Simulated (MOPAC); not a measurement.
# A workflow on C3H8Se2 (SMILES C[Se]C(C)[SeH]), part 3 of 3

MOPAC 23.2.5. The steps go on from the part before.

## (6) The doublet cation: a geometry optimisation at PM6-D3H4 (run 5)

File mol.mop:

```
PM6-D3H4 DOUBLET CYCLES=200 CHARGE=1 GNORM=0.1 UHF AUX(PRECISION=6) THREADS=1
C3H8Se2 charge 1

C     -1.579147 1     0.322151 1     1.463948 1
Se     0.372037 1     0.440599 1     1.426198 1
C      0.670172 1     0.185769 1    -0.511424 1
C      0.373135 1    -1.226479 1    -0.970633 1
Se     2.566070 1     0.595807 1    -0.879807 1
H     -1.914854 1    -0.720780 1     1.286014 1
H     -1.892313 1     0.638038 1     2.484339 1
H     -2.039705 1     0.998157 1     0.715009 1
H      0.018878 1     0.900254 1    -1.066483 1
H     -0.711933 1    -1.459915 1    -0.834757 1
H      0.958635 1    -1.991160 1    -0.403329 1
H      0.602693 1    -1.347744 1    -2.059208 1
H      2.379005 1     2.053606 1    -0.838622 1
```

Command:

```console
$ mopac mol.mop
```

mol.out:

```text
MOPAC v23.2.5
PM6-D3H4 CALCULATION RESULTS

 *  PM6-D3H4   - CORRECT DISPERSION AND HYDROGEN BOND TERMS USING THE D3H4 METHOD
 *  DOUBLET    - SPIN STATE DEFINED AS A DOUBLET
 *  UHF        - UNRESTRICTED HARTREE-FOCK CALCULATION
 *
 *
 *
 *                 CHARGE ON SYSTEM = +1
 *
 *
 *
 *  THREADS=1  - MULTI-THREADING NOT USED
 *  CYCLES=    - DO A MAXIMUM OF 200 STEPS
 *  GNORM      - EXIT WHEN GRADIENT NORM DROPS BELOW 0.100
 *  AUX        - OUTPUT AUXILIARY INFORMATION
PM6-D3H4 DOUBLET CYCLES=200 CHARGE=1 GNORM=0.1 UHF AUX(PRECISION=6) THREADS=1
 C3H8Se2 charge 1

   ATOM   CHEMICAL          X               Y               Z
  NUMBER   SYMBOL      (ANGSTROMS)     (ANGSTROMS)     (ANGSTROMS)

     1       C         -1.57914700  *   0.32215100  *   1.46394800  *
     2      Se          0.37203700  *   0.44059900  *   1.42619800  *
     3       C          0.67017200  *   0.18576900  *  -0.51142400  *
     4       C          0.37313500  *  -1.22647900  *  -0.97063300  *
     5      Se          2.56607000  *   0.59580700  *  -0.87980700  *
     6       H         -1.91485400  *  -0.72078000  *   1.28601400  *
     7       H         -1.89231300  *   0.63803800  *   2.48433900  *
     8       H         -2.03970500  *   0.99815700  *   0.71500900  *
     9       H          0.01887800  *   0.90025400  *  -1.06648300  *
    10       H         -0.71193300  *  -1.45991500  *  -0.83475700  *
    11       H          0.95863500  *  -1.99116000  *  -0.40332900  *
    12       H          0.60269300  *  -1.34774400  *  -2.05920800  *
    13       H          2.37900500  *   2.05360600  *  -0.83862200  *

          CARTESIAN COORDINATES

    NO.       ATOM           X           Y           Z

     1         C         -1.5791      0.3222      1.4639
     2        Se          0.3720      0.4406      1.4262
     3         C          0.6702      0.1858     -0.5114
     4         C          0.3731     -1.2265     -0.9706
     5        Se          2.5661      0.5958     -0.8798
     6         H         -1.9149     -0.7208      1.2860
     7         H         -1.8923      0.6380      2.4843
     8         H         -2.0397      0.9982      0.7150
     9         H          0.0189      0.9003     -1.0665
    10         H         -0.7119     -1.4599     -0.8348
    11         H          0.9586     -1.9912     -0.4033
    12         H          0.6027     -1.3477     -2.0592
    13         H          2.3790      2.0536     -0.8386

           Empirical Formula: C3 H8 Se2  =    13 atoms

      MOLECULAR POINT GROUP   :   C1

 DOUBLET STATE CALCULATION

          UHF CALCULATION, NO. OF ALPHA ELECTRONS =   16
                           NO. OF BETA  ELECTRONS =   15

          Geometry optimization using EF

          DIAGONAL MATRIX USED AS START HESSIAN

 CYCLE:     1 TIME:   0.016 TIME LEFT:  2.00D  GRAD.:    22.413 HEAT:  196.6375
 CYCLE:     2 TIME:   0.008 TIME LEFT:  2.00D  GRAD.:    15.146 HEAT:  196.4145
 CYCLE:     3 TIME:   0.004 TIME LEFT:  2.00D  GRAD.:    19.641 HEAT:  196.3802
 CYCLE:     4 TIME:   0.004 TIME LEFT:  2.00D  GRAD.:    15.050 HEAT:  196.2762
 CYCLE:     5 TIME:   0.004 TIME LEFT:  2.00D  GRAD.:    10.253 HEAT:  196.2120
 CYCLE:     6 TIME:   0.004 TIME LEFT:  2.00D  GRAD.:     6.218 HEAT:  196.1644
 CYCLE:     7 TIME:   0.004 TIME LEFT:  2.00D  GRAD.:     8.022 HEAT:  196.1498
 CYCLE:     8 TIME:   0.004 TIME LEFT:  2.00D  GRAD.:     4.919 HEAT:  196.1055
 CYCLE:     9 TIME:   0.004 TIME LEFT:  2.00D  GRAD.:     6.203 HEAT:  196.0739
 CYCLE:    10 TIME:   0.008 TIME LEFT:  2.00D  GRAD.:     6.405 HEAT:  196.0238
 CYCLE:    11 TIME:   0.004 TIME LEFT:  2.00D  GRAD.:     5.697 HEAT:  195.9548
 CYCLE:    12 TIME:   0.004 TIME LEFT:  2.00D  GRAD.:     6.686 HEAT:  195.8540
 CYCLE:    13 TIME:   0.004 TIME LEFT:  2.00D  GRAD.:    11.314 HEAT:  195.6139
 CYCLE:    14 TIME:   0.008 TIME LEFT:  2.00D  GRAD.:    19.186 HEAT:  195.1435
 CYCLE:    15 TIME:   0.004 TIME LEFT:  2.00D  GRAD.:    31.956 HEAT:  194.3622
 CYCLE:    16 TIME:   0.008 TIME LEFT:  2.00D  GRAD.:    28.240 HEAT:  193.5775
 CYCLE:    17 TIME:   0.008 TIME LEFT:  2.00D  GRAD.:    24.090 HEAT:  191.3505
 CYCLE:    18 TIME:   0.004 TIME LEFT:  2.00D  GRAD.:    17.069 HEAT:  190.6801
 CYCLE:    19 TIME:   0.004 TIME LEFT:  2.00D  GRAD.:    17.648 HEAT:  189.8055
 CYCLE:    20 TIME:   0.004 TIME LEFT:  2.00D  GRAD.:    35.566 HEAT:  189.0865
 CYCLE:    21 TIME:   0.004 TIME LEFT:  2.00D  GRAD.:    22.814 HEAT:  188.3787
 CYCLE:    22 TIME:   0.004 TIME LEFT:  2.00D  GRAD.:    18.920 HEAT:  187.7989
 CYCLE:    23 TIME:   0.008 TIME LEFT:  2.00D  GRAD.:    19.252 HEAT:  187.3012
 CYCLE:    24 TIME:   0.004 TIME LEFT:  2.00D  GRAD.:    19.927 HEAT:  186.7566
 CYCLE:    25 TIME:   0.004 TIME LEFT:  2.00D  GRAD.:    20.561 HEAT:  186.0950
 CYCLE:    26 TIME:   0.008 TIME LEFT:  2.00D  GRAD.:    22.421 HEAT:  185.4939
 CYCLE:    27 TIME:   0.004 TIME LEFT:  2.00D  GRAD.:    22.074 HEAT:  184.5234
 CYCLE:    28 TIME:   0.004 TIME LEFT:  2.00D  GRAD.:    35.452 HEAT:  182.7957
 CYCLE:    29 TIME:   0.004 TIME LEFT:  2.00D  GRAD.:    20.379 HEAT:  182.2599
 CYCLE:    30 TIME:   0.004 TIME LEFT:  2.00D  GRAD.:    15.570 HEAT:  181.5470
 CYCLE:    31 TIME:   0.004 TIME LEFT:  2.00D  GRAD.:    17.421 HEAT:  181.1269
 CYCLE:    32 TIME:   0.004 TIME LEFT:  2.00D  GRAD.:    11.342 HEAT:  180.8908
 CYCLE:    33 TIME:   0.004 TIME LEFT:  2.00D  GRAD.:     8.802 HEAT:  180.7149
 CYCLE:    34 TIME:   0.004 TIME LEFT:  2.00D  GRAD.:     9.038 HEAT:  180.5612
 CYCLE:    35 TIME:   0.008 TIME LEFT:  2.00D  GRAD.:     7.121 HEAT:  180.4092
 CYCLE:    36 TIME:   0.004 TIME LEFT:  2.00D  GRAD.:     5.711 HEAT:  180.3134
 CYCLE:    37 TIME:   0.004 TIME LEFT:  2.00D  GRAD.:     4.332 HEAT:  180.2631
 CYCLE:    38 TIME:   0.004 TIME LEFT:  2.00D  GRAD.:     3.019 HEAT:  180.2399
 CYCLE:    39 TIME:   0.004 TIME LEFT:  2.00D  GRAD.:     2.192 HEAT:  180.2277
 CYCLE:    40 TIME:   0.004 TIME LEFT:  2.00D  GRAD.:     1.959 HEAT:  180.2212
 CYCLE:    41 TIME:   0.004 TIME LEFT:  2.00D  GRAD.:     1.736 HEAT:  180.2145
 CYCLE:    42 TIME:   0.004 TIME LEFT:  2.00D  GRAD.:     1.368 HEAT:  180.2096
 CYCLE:    43 TIME:   0.004 TIME LEFT:  2.00D  GRAD.:     1.126 HEAT:  180.2058
 CYCLE:    44 TIME:   0.004 TIME LEFT:  2.00D  GRAD.:     1.014 HEAT:  180.2032
 CYCLE:    45 TIME:   0.004 TIME LEFT:  2.00D  GRAD.:     1.040 HEAT:  180.2011
 CYCLE:    46 TIME:   0.004 TIME LEFT:  2.00D  GRAD.:     0.919 HEAT:  180.1990
 CYCLE:    47 TIME:   0.004 TIME LEFT:  2.00D  GRAD.:     0.800 HEAT:  180.1971
 CYCLE:    48 TIME:   0.004 TIME LEFT:  2.00D  GRAD.:     0.867 HEAT:  180.1951
 CYCLE:    49 TIME:   0.004 TIME LEFT:  2.00D  GRAD.:     1.029 HEAT:  180.1931
 CYCLE:    50 TIME:   0.008 TIME LEFT:  2.00D  GRAD.:     1.252 HEAT:  180.1901
 CYCLE:    51 TIME:   0.004 TIME LEFT:  2.00D  GRAD.:     2.021 HEAT:  180.1847
 CYCLE:    52 TIME:   0.004 TIME LEFT:  2.00D  GRAD.:     2.041 HEAT:  180.1793
 CYCLE:    53 TIME:   0.004 TIME LEFT:  2.00D  GRAD.:     1.926 HEAT:  180.1621
 CYCLE:    54 TIME:   0.004 TIME LEFT:  2.00D  GRAD.:     1.188 HEAT:  180.1599
 CYCLE:    55 TIME:   0.004 TIME LEFT:  2.00D  GRAD.:     0.840 HEAT:  180.1564
 CYCLE:    56 TIME:   0.004 TIME LEFT:  2.00D  GRAD.:     0.939 HEAT:  180.1537
 CYCLE:    57 TIME:   0.023 TIME LEFT:  2.00D  GRAD.:     1.453 HEAT:  180.1498
 CYCLE:    58 TIME:   0.004 TIME LEFT:  2.00D  GRAD.:     1.501 HEAT:  180.1483
 CYCLE:    59 TIME:   0.004 TIME LEFT:  2.00D  GRAD.:     0.936 HEAT:  180.1456
 CYCLE:    60 TIME:   0.004 TIME LEFT:  2.00D  GRAD.:     0.812 HEAT:  180.1433
 CYCLE:    61 TIME:   0.004 TIME LEFT:  2.00D  GRAD.:     0.934 HEAT:  180.1419
 CYCLE:    62 TIME:   0.004 TIME LEFT:  2.00D  GRAD.:     1.054 HEAT:  180.1399
 CYCLE:    63 TIME:   0.004 TIME LEFT:  2.00D  GRAD.:     0.799 HEAT:  180.1382
 CYCLE:    64 TIME:   0.004 TIME LEFT:  2.00D  GRAD.:     0.594 HEAT:  180.1374
 CYCLE:    65 TIME:   0.008 TIME LEFT:  2.00D  GRAD.:     0.676 HEAT:  180.1365
 CYCLE:    66 TIME:   0.004 TIME LEFT:  2.00D  GRAD.:     0.676 HEAT:  180.1358
 CYCLE:    67 TIME:   0.004 TIME LEFT:  2.00D  GRAD.:     2.368 HEAT:  180.1357
 CYCLE:    68 TIME:   0.004 TIME LEFT:  2.00D  GRAD.:     1.251 HEAT:  180.1313
 CYCLE:    69 TIME:   0.004 TIME LEFT:  2.00D  GRAD.:     0.982 HEAT:  180.1290
 CYCLE:    70 TIME:   0.008 TIME LEFT:  2.00D  GRAD.:     4.063 HEAT:  180.1286
 CYCLE:    71 TIME:   0.004 TIME LEFT:  2.00D  GRAD.:     1.104 HEAT:  180.1191
 CYCLE:    72 TIME:   0.004 TIME LEFT:  2.00D  GRAD.:     0.756 HEAT:  180.1174
 CYCLE:    73 TIME:   0.008 TIME LEFT:  2.00D  GRAD.:     2.766 HEAT:  180.1162
 CYCLE:    74 TIME:   0.004 TIME LEFT:  2.00D  GRAD.:     1.276 HEAT:  180.1119
 CYCLE:    75 TIME:   0.004 TIME LEFT:  2.00D  GRAD.:     0.804 HEAT:  180.1082
 CYCLE:    76 TIME:   0.004 TIME LEFT:  2.00D  GRAD.:     0.881 HEAT:  180.1047
 CYCLE:    77 TIME:   0.004 TIME LEFT:  2.00D  GRAD.:     1.496 HEAT:  180.1017
 CYCLE:    78 TIME:   0.008 TIME LEFT:  2.00D  GRAD.:     1.437 HEAT:  180.0986
 CYCLE:    79 TIME:   0.004 TIME LEFT:  2.00D  GRAD.:     4.652 HEAT:  180.0986
 CYCLE:    80 TIME:   0.004 TIME LEFT:  2.00D  GRAD.:     1.986 HEAT:  180.0920
 CYCLE:    81 TIME:   0.004 TIME LEFT:  2.00D  GRAD.:     1.033 HEAT:  180.0857
 CYCLE:    82 TIME:   0.004 TIME LEFT:  2.00D  GRAD.:     0.698 HEAT:  180.0845
 CYCLE:    83 TIME:   0.012 TIME LEFT:  2.00D  GRAD.:     2.807 HEAT:  180.0851
 CYCLE:    84 TIME:   0.004 TIME LEFT:  2.00D  GRAD.:     0.839 HEAT:  180.0816
 CYCLE:    85 TIME:   0.004 TIME LEFT:  2.00D  GRAD.:     0.542 HEAT:  180.0807
 CYCLE:    86 TIME:   0.004 TIME LEFT:  2.00D  GRAD.:     3.467 HEAT:  180.0852
 CYCLE:    87 TIME:   0.004 TIME LEFT:  2.00D  GRAD.:     0.309 HEAT:  180.0781
 CYCLE:    88 TIME:   0.008 TIME LEFT:  2.00D  GRAD.:     0.286 HEAT:  180.0771
 CYCLE:    89 TIME:   0.004 TIME LEFT:  2.00D  GRAD.:     0.277 HEAT:  180.0766
 CYCLE:    90 TIME:   0.004 TIME LEFT:  2.00D  GRAD.:     2.322 HEAT:  180.0820
 CYCLE:    91 TIME:   0.004 TIME LEFT:  2.00D  GRAD.:     0.144 HEAT:  180.0762
 CYCLE:    92 TIME:   0.004 TIME LEFT:  2.00D  GRAD.:     0.214 HEAT:  180.0761
 CYCLE:    93 TIME:   0.004 TIME LEFT:  2.00D  GRAD.:     0.178 HEAT:  180.0760
 CYCLE:    94 TIME:   0.004 TIME LEFT:  2.00D  GRAD.:     0.134 HEAT:  180.0759
 CYCLE:    95 TIME:   0.004 TIME LEFT:  2.00D  GRAD.:     0.086 HEAT:  180.0759

     GRADIENT =  0.08599 IS LESS THAN CUTOFF =  0.10000

 -------------------------------------------------------------------------------
 PM6-D3H4 DOUBLET CYCLES=200 CHARGE=1 GNORM=0.1 UHF AUX(PRECISION=6) THREADS=1
 C3H8Se2 charge 1

     GEOMETRY OPTIMISED USING EIGENVECTOR FOLLOWING (EF).
     SCF FIELD WAS ACHIEVED

                              PM6-D3H4 CALCULATION

          FINAL HEAT OF FORMATION =        180.07591 KCAL/MOL =     753.43760 KJ/MOL

          COSMO AREA              =        148.48 SQUARE ANGSTROMS
          COSMO VOLUME            =        145.62 CUBIC ANGSTROMS

          GRADIENT NORM           =          0.08599          =       0.02385 PER ATOM
          IONIZATION POTENTIAL    =         12.538838 EV
          ALPHA SOMO LUMO (EV)    =        -12.539 -4.896
          BETA  SOMO LUMO (EV)    =        -13.630 -6.522
          NO. OF ALPHA ELECTRONS  =         16
          NO. OF BETA  ELECTRONS  =         15
          MOLECULAR WEIGHT        =        202.0162         POINT GROUP:  C1

          MOLECULAR DIMENSIONS (Angstroms)

            Atom       Atom       Distance
            H    12    H     7     6.06308
            H    13    H    10     4.42748
            H     6    H    11     2.80429

          SCF CALCULATIONS        =        103

          WALL-CLOCK TIME         =      0.480 SECONDS
          COMPUTATION TIME        =      0.481 SECONDS

   ATOM   CHEMICAL          X               Y               Z
  NUMBER   SYMBOL      (ANGSTROMS)     (ANGSTROMS)     (ANGSTROMS)

     1       C         -1.09802751  *   1.16734882  *   1.47682579  *
     2      Se          0.38361235  *  -0.07308709  *   1.30324771  *
     3       C          0.49291972  *  -0.22072463  *  -0.65593764  *
     4       C          0.73452919  *  -1.61071136  *  -1.17258821  *
     5      Se          2.09329765  *   0.90989862  *  -0.54256114  *
     6       H         -2.01753885  *   0.78669696  *   0.96886464  *
     7       H         -1.32421107  *   1.24901682  *   2.57465051  *
     8       H         -0.86807050  *   2.18960116  *   1.10045683  *
     9       H         -0.37093507  *   0.23156903  *  -1.19895797  *
    10       H         -0.18906697  *  -2.24053041  *  -1.04948906  *
    11       H          1.57660657  *  -2.15227733  *  -0.67341485  *
    12       H          0.95956475  *  -1.58488700  *  -2.27450797  *
    13       H          1.41959968  *   2.16984647  *  -0.90979708  *

                             CARTESIAN COORDINATES

   1    C       -1.098027512     1.167348819     1.476825786
   2   Se        0.383612352    -0.073087087     1.303247710
   3    C        0.492919723    -0.220724633    -0.655937642
   4    C        0.734529187    -1.610711358    -1.172588214
   5   Se        2.093297655     0.909898622    -0.542561139
   6    H       -2.017538846     0.786696958     0.968864643
   7    H       -1.324211075     1.249016819     2.574650507
   8    H       -0.868070499     2.189601159     1.100456827
   9    H       -0.370935070     0.231569033    -1.198957975
  10    H       -0.189066972    -2.240530413    -1.049489063
  11    H        1.576606569    -2.152277328    -0.673414846
  12    H        0.959564746    -1.584886998    -2.274507968
  13    H        1.419599677     2.169846466    -0.909797083

           Empirical Formula: C3 H8 Se2  =    13 atoms

      MOLECULAR POINT GROUP   :   C1

          ALPHA EIGENVALUES
 -31.38695 -29.16644 -27.15372 -25.82353 -24.07466 -20.71524 -19.29604 -19.10111
 -18.37393 -17.94596 -17.60455 -16.94341 -16.43616 -15.36503 -14.93556 -12.53884
  -4.89584  -4.76929  -3.89364  -2.67537  -0.47398   0.63227   1.08374   1.14172
   1.57493   1.63130   2.03258   2.48804

           BETA EIGENVALUES
 -31.30149 -28.99572 -26.57035 -24.41939 -23.18122 -20.54363 -19.10520 -18.86071
 -18.33876 -17.85747 -17.46861 -16.75380 -16.19377 -15.21727 -13.62999  -6.52170
  -4.74427  -4.62658  -3.77620  -2.62499  -0.49229   0.62476   1.09317   1.14644
   1.57023   1.62893   2.03725   2.48621

              NET ATOMIC CHARGES AND DIPOLE CONTRIBUTIONS

  ATOM NO.   TYPE          CHARGE      No. of ELECS.   s-Pop       p-Pop
    1          C          -0.584959        4.5850     1.10808     3.47688
    2         Se           0.463256        5.5367     1.98367     3.55307
    3          C          -0.266402        4.2664     1.12559     3.14081
    4          C          -0.459330        4.4593     1.08974     3.36959
    5         Se           0.354862        5.6451     1.98524     3.65990
    6          H           0.207212        0.7928     0.79279
    7          H           0.219887        0.7801     0.78011
    8          H           0.197022        0.8030     0.80298
    9          H           0.196400        0.8036     0.80360
   10          H           0.189593        0.8104     0.81041
   11          H           0.182289        0.8177     0.81771
   12          H           0.190558        0.8094     0.80944
   13          H           0.109612        0.8904     0.89039
 DIPOLE           X         Y         Z       TOTAL
 POINT-CHG.    -1.156     0.707    -0.553     1.464
 HYBRID        -0.710     0.575    -0.333     0.972
 SUM           -1.866     1.282    -0.885     2.431

          ATOMIC ORBITAL ELECTRON POPULATIONS

     Atom    s        px        py        pz
    1  C   1.10808   1.10323   1.13581   1.23784
    2 Se   1.98367   1.22251   1.32776   1.00279
    3  C   1.12559   1.06841   1.06572   1.00668
    4  C   1.08974   1.20178   0.99282   1.17499
    5 Se   1.98524   1.01449   1.11351   1.53190
    6  H   0.79279
    7  H   0.78011
    8  H   0.80298
    9  H   0.80360
   10  H   0.81041
   11  H   0.81771
   12  H   0.80944
   13  H   0.89039

                    (SZ)    =    0.500000
                    (S**2)  =    0.759441

          ATOMIC ORBITAL SPIN POPULATIONS

    Atom   Total    s     px     py     pz
         Atomic
    1  C -0.0377 -0.005 -0.009 -0.023 -0.001
    2 Se  0.5929  0.000  0.169  0.323  0.100
    3  C -0.0658 -0.007 -0.019 -0.008 -0.031
    4  C  0.0024  0.000  0.000  0.002  0.000
    5 Se  0.5241  0.000  0.143  0.031  0.350
    6  H  0.0049  0.005
    7  H  0.0032  0.003
    8  H  0.0091  0.009
    9  H  0.0021  0.002
   10  H -0.0015 -0.002
   11  H -0.0003 -0.000
   12  H -0.0018 -0.002
   13  H -0.0315 -0.032

 *                    *
 * JOB ENDED NORMALLY *
 *                    *

 TOTAL JOB TIME:             0.48 SECONDS

 == MOPAC DONE ==
```

Wall time 0.51 s (1 thread of Arm Neoverse N1, shared host).

Steps, from the record of the run:

| step | energy from the first frame kept (eV) | largest force (eV/Å) |
| --- | --- | --- |
| 0 | 0.0000 | 0.4782 |
| 4 | -0.0185 | 0.2466 |
| 8 | -0.0244 | 0.1526 |
| 12 | -0.0444 | 0.2027 |
| 16 | -0.2293 | 0.5203 |
| 20 | -0.3581 | 0.6055 |
| 24 | -0.4572 | 0.4529 |
| 28 | -0.6235 | 0.4544 |
| 32 | -0.6905 | 0.2055 |
| 36 | -0.7101 | 0.0991 |
| 40 | -0.7122 | 0.0326 |
| 44 | -0.7128 | 0.0203 |
| 48 | -0.7131 | 0.0198 |
| 52 | -0.7144 | 0.0375 |
| 56 | -0.7150 | 0.0265 |
| 60 | -0.7153 | 0.0196 |
| 64 | -0.7156 | 0.0148 |
| 68 | -0.7159 | 0.0224 |
| 72 | -0.7164 | 0.0703 |
| 76 | -0.7171 | 0.0383 |
| 80 | -0.7178 | 0.0207 |
| 84 | -0.7180 | 0.0097 |
| 88 | -0.7181 | 0.0079 |
| 92 | -0.7182 | 0.0045 |
| 94 | -0.7182 | 0.0020 |

After the run. Bond lengths: C1–Se2 1.940 Å, Se2–C3 1.968 Å, C3–C4 1.502 Å, C3–Se5 1.963 Å, C1–H6 1.117 Å, C1–H7 1.124 Å, C1–H8 1.113 Å, C3–H9 1.116 Å, C4–H10 1.125 Å, C4–H11 1.119 Å, C4–H12 1.125 Å, Se5–H13 1.475 Å. Some angles: C1–Se2–C3 100.3°, Se2–C3–C4 114.9°, Se2–C3–Se5 86.8°, C4–C3–Se5 114.9°, Se2–C1–H6 111.7°, Se2–C1–H7 106.7°, Se2–C1–H8 113.5°, Se2–C3–H9 114.3°, C4–C3–H9 109.4°, Se5–C3–H9 115.2°.

## (7) Results

The summary covers parts 1 to 3.

| quantity | value |
| --- | --- |
| run 1, PM6-D3H4: dipole moment | 2.07 D |
| run 1, PM6-D3H4: HOMO energy | -8.35 eV |
| run 1, PM6-D3H4: LUMO energy | 0.02 eV |
| run 1, PM6-D3H4: HOMO–LUMO gap | 8.37 eV |
| run 1, PM6-D3H4: heat of formation | 7.3 kcal/mol |
| run 2, PM6-D3H4: lowest harmonic wavenumber | 38 cm⁻¹ |
| run 2, PM6-D3H4: highest harmonic wavenumber | 2843 cm⁻¹ |
| run 2, PM6-D3H4: zero-point energy | 245.4 kJ/mol |
| run 3, PM6-D3H4: total energy | -27.90053 Eh |
| run 3, PM6-D3H4: LUMO energy | 0.03 eV |
| run 3, PM6-D3H4: dispersion energy | -4.65 kJ/mol |
| doublet cation, run 4: total energy | -27.59882 Eh |
| doublet cation, run 4: HOMO energy (over α and β) | -12.20 eV |
| doublet cation, run 4: LUMO energy (over α and β) | -7.92 eV |
| doublet cation, run 4: dispersion energy | -4.65 kJ/mol |
| doublet cation, run 4: heat of formation | 196.6 kcal/mol |
| doublet cation, run 4: ⟨S²⟩ | 0.767 |
| doublet cation, run 5: HOMO energy (over α and β) | -12.54 eV |
| doublet cation, run 5: LUMO energy (over α and β) | -6.52 eV |
| doublet cation, run 5: heat of formation | 180.1 kcal/mol |
| doublet cation, run 5: ⟨S²⟩ | 0.759 |
| vertical ionisation energy (to the doublet cation) | 8.210 eV |
| adiabatic ionisation energy (to the doublet cation, no zero-point term) | 7.492 eV |

What this shows: Removing an electron at fixed nuclei costs 8.21 eV (189 kcal/mol). The adiabatic ionisation energy (to the doublet cation, no zero-point term) is 7.49 eV (723 kJ/mol). The optimisation (run 1, PM6-D3H4) took 90 steps and changed the energy by -1.158 eV. All 33 modes (run 2, PM6-D3H4) are real, so the shape is a minimum at this level. The optimisation (doublet cation, run 5) took 94 steps and changed the energy by -0.718 eV.
